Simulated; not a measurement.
# BaMn2Sb2: the cost of one run

Method: DFT PBE, scalar-relativistic, plane waves, PAW.

### 1 The system as given

It takes space group I4/mmm (No. 139, tetragonal). Conventional cell: a = 4.504 Å, b = 4.504 Å, c = 13.144 Å, α = 90.00°, β = 90.00°, γ = 90.00°. Around Ba (site symmetry 4/mmm) lie 8 Sb at 3.65 Å and 8 Mn at 3.98 Å. Around Mn (site symmetry -4m2) lie 4 Sb at 2.70 Å. Sb (site symmetry 4mm) has 4 Mn at 2.70 Å as nearest neighbours.

Coordinates:

```
CELL_PARAMETERS angstrom
-2.25198 2.25198 6.57205
2.25198 -2.25198 6.57205
2.25198 2.25198 -6.57205
ATOMIC_POSITIONS crystal
Ba 0.00000 0.00000 0.00000
Mn 0.75000 0.25000 0.50000
Mn 0.25000 0.75000 0.50000
Sb 0.63605 0.63605 0.00000
Sb 0.36395 0.36395 0.00000
```

This cell comes from an earlier session at PBE: 26.664 Å³/atom at 0.00 GPa, on a 12×12×12 mesh.

### 2 Antiferromagnetic, in the cell as typed

input.yaml

```yaml
crystal:
  lattice:
    - [-2.25197783, 2.25197783, 6.5720501294]
    - [2.25197783, -2.25197783, 6.5720501294]
    - [2.25197783, 2.25197783, -6.5720501294]
  atoms:
    - { symbol: Ba, position: [0.0, 0.0, 0.0] }
    - { symbol: Mn, position: [0.75, 0.25, 0.5], spin: 3.5 }
    - { symbol: Mn, position: [0.25, 0.75, 0.5], spin: -3.5 }
    - { symbol: Sb, position: [0.6360477756, 0.6360477756, 0.0] }
    - { symbol: Sb, position: [0.3639522244, 0.3639522244, 0.0] }
basis:
  ecutwfc: 420
  ecutrho_ratio: 4
kpoints:
  mp_grid: { grid: [12, 12, 12] }
hamiltonian:
  xc: pbe
scf:
  occupations: { method: gaussian, width: 0.05 }
  lower_state_search: "off"
output:
  forces: true
  stress: true
  eigenvalues: true
  populations: true
magnetization:
  spin_polarized: true
```

On the command line:

```bash
dft run input.yaml --threads 4 --pin off --max-ram 10240MiB --backend cpu --events-out ev --progress --plain --runs-dir out
```

**Question.** How long does this run take on 4 threads of Intel Xeon at 2.70GHz, shared host, and how much memory does it need?

About 79 s, with a peak of 1.6 GiB.
